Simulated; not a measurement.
# C2H7NOSi: vertical spin-state energies, by script

Wanted for C2H7NOSi: vertical spin-state energies. SMILES: C=C[SiH](N)O.

Computed with the Python package of the program. Level of theory: CAM-B3LYP/cc-pVDZ.

## Step 1: The structure

Bond lengths: C1–C2 1.278 Å, C2–Si3 1.788 Å, Si3–N4 1.725 Å, Si3–O5 1.649 Å, C1–H6 1.129 Å, C1–H7 1.120 Å, C2–H8 1.050 Å, Si3–H9 1.514 Å, N4–H10 1.028 Å, N4–H11 1.045 Å, O5–H12 0.976 Å. Angles (14 of 16 angles, heavy atoms first): C1–C2–Si3 125.8°, C2–Si3–N4 111.7°, C2–Si3–O5 115.4°, N4–Si3–O5 99.2°, C1–C2–H8 121.8°, Si3–C2–H8 112.5°, C2–C1–H6 122.8°, C2–C1–H7 124.7°, C2–Si3–H9 113.6°, N4–Si3–H9 107.3°, O5–Si3–H9 108.5°, Si3–N4–H10 102.3°, Si3–N4–H11 102.9°, Si3–O5–H12 115.9°.

The script holds or builds the structure itself.

## Step 2: The script

File c2h7nosi.py:

```python
"""Gap between spin states of C2H7NOSi at one geometry."""

import dft as az

system = (
    az.Crystal.molecule()
    .atom("C", (-1.8289, 0.4509, -0.308))
    .atom("C", (-1.1083, -0.3037, 0.4307))
    .atom("Si", (0.6691, -0.209, 0.6025))
    .atom("N", (1.4755, -0.6042, -0.8706))
    .atom("O", (1.2773, 1.3052, 0.837))
    .atom("H", (-2.9543, 0.3704, -0.3509))
    .atom("H", (-1.4429, 1.3162, -0.9043))
    .atom("H", (-1.5265, -1.0748, 1.007))
    .atom("H", (1.2233, -1.121, 1.6765))
    .atom("H", (0.9507, -0.0541, -1.5618))
    .atom("H", (1.1462, -1.577, -1.0631))
    .atom("H", (2.1959, 1.4461, 0.5389))
)

job = system.calculation()
job = job.basis(gaussian="cc-pVDZ")
job = job.functional("cam_b3lyp")
found = {}
for unpaired in [0, 2, 4]:
    report = job.spin("collinear", total=unpaired).run(threads=1).report
    s = unpaired / 2
    found[unpaired] = report["free_energy_ev"]
    print(f"2S+1 = {unpaired + 1}: E = {found[unpaired]:.5f} eV, <S^2> = {abs(report['mean_field']['state']['spin_squared']):.3f} (pure state {s * (s + 1):.2f})")
lowest = min(found, key=found.get)
for unpaired, e in found.items():
    print(f"multiplicity {unpaired + 1}: {96.485332 * (e - found[lowest]):.1f} kJ/mol above the lowest")
```

## Step 3: The calls as engine input

The package turns the script's settings into the engine's input (first run):

```yaml
crystal:
  periodic: [false, false, false]
  atoms:
    - { symbol: C, position_ang: [-1.8289, 0.4509, -0.308] }
    - { symbol: C, position_ang: [-1.1083, -0.3037, 0.4307] }
    - { symbol: Si, position_ang: [0.6691, -0.209, 0.6025] }
    - { symbol: "N", position_ang: [1.4755, -0.6042, -0.8706] }
    - { symbol: O, position_ang: [1.2773, 1.3052, 0.837] }
    - { symbol: H, position_ang: [-2.9543, 0.3704, -0.3509] }
    - { symbol: H, position_ang: [-1.4429, 1.3162, -0.9043] }
    - { symbol: H, position_ang: [-1.5265, -1.0748, 1.007] }
    - { symbol: H, position_ang: [1.2233, -1.121, 1.6765] }
    - { symbol: H, position_ang: [0.9507, -0.0541, -1.5618] }
    - { symbol: H, position_ang: [1.1462, -1.577, -1.0631] }
    - { symbol: H, position_ang: [2.1959, 1.4461, 0.5389] }
basis:
  gaussian:
    orbitals: cc-pVDZ
hamiltonian:
  xc: cam_b3lyp
magnetization:
  spin_polarized: true
  initial_magnetization: 0.0
```

## Step 4: Launch

Started as:

```sh
$ python c2h7nosi.py
```

What it wrote:

```text
2S+1 = 1: E = -13600.74865 eV, <S^2> = 0.000 (pure state 0.00)
2S+1 = 3: E = -13596.16975 eV, <S^2> = 2.007 (pure state 2.00)
2S+1 = 5: E = -13588.75587 eV, <S^2> = 6.010 (pure state 6.00)
multiplicity 1: 0.0 kJ/mol above the lowest
multiplicity 3: 441.8 kJ/mol above the lowest
multiplicity 5: 1157.1 kJ/mol above the lowest
```

Run time: 1.8 min. Hardware: 1 thread of AMD EPYC, shared host; peak memory 0.42 GiB.

## Step 5: Inputs of later runs

The engine's inputs for the other runs:

Run 2, against run 1:

```diff
@@ -23 +23 @@
-  initial_magnetization: 0.0
+  initial_magnetization: 2.0
```

Run 3, against run 1:

```diff
@@ -23 +23 @@
-  initial_magnetization: 0.0
+  initial_magnetization: 4.0
```

Lines on the test bed's own set-up are left out of the output.

## Step 6: The runs side by side

From the records of these 3 runs:

| run | 2S+1 | energy from run 1 (eV) | <S²> | SCF cycles | CPU time (s) |
| --- | --- | --- | --- | --- | --- |
| 1 | 1 | 0.0000 | 0.00 | 18 | 22 |
| 2 | 3 | 4.5789 | 2.01 | 34 | 37 |
| 3 | 5 | 11.9928 | 6.01 | 34 | 45 |

## Step 7: What came out

```
        quantity             value
   runs compared                 3
          lowest  run 1 (2S+1 = 1)
next above it by          4.579 eV
```

In order: multiplicity 1 (+0.00 eV), multiplicity 3 (+4.58 eV) and multiplicity 5 (+11.99 eV), all at the one geometry. The geometry is a force-field or estimated start, not a minimum of this method, and the basis set is short of its limit. All parts are taken at fixed geometry, without zero-point energy.
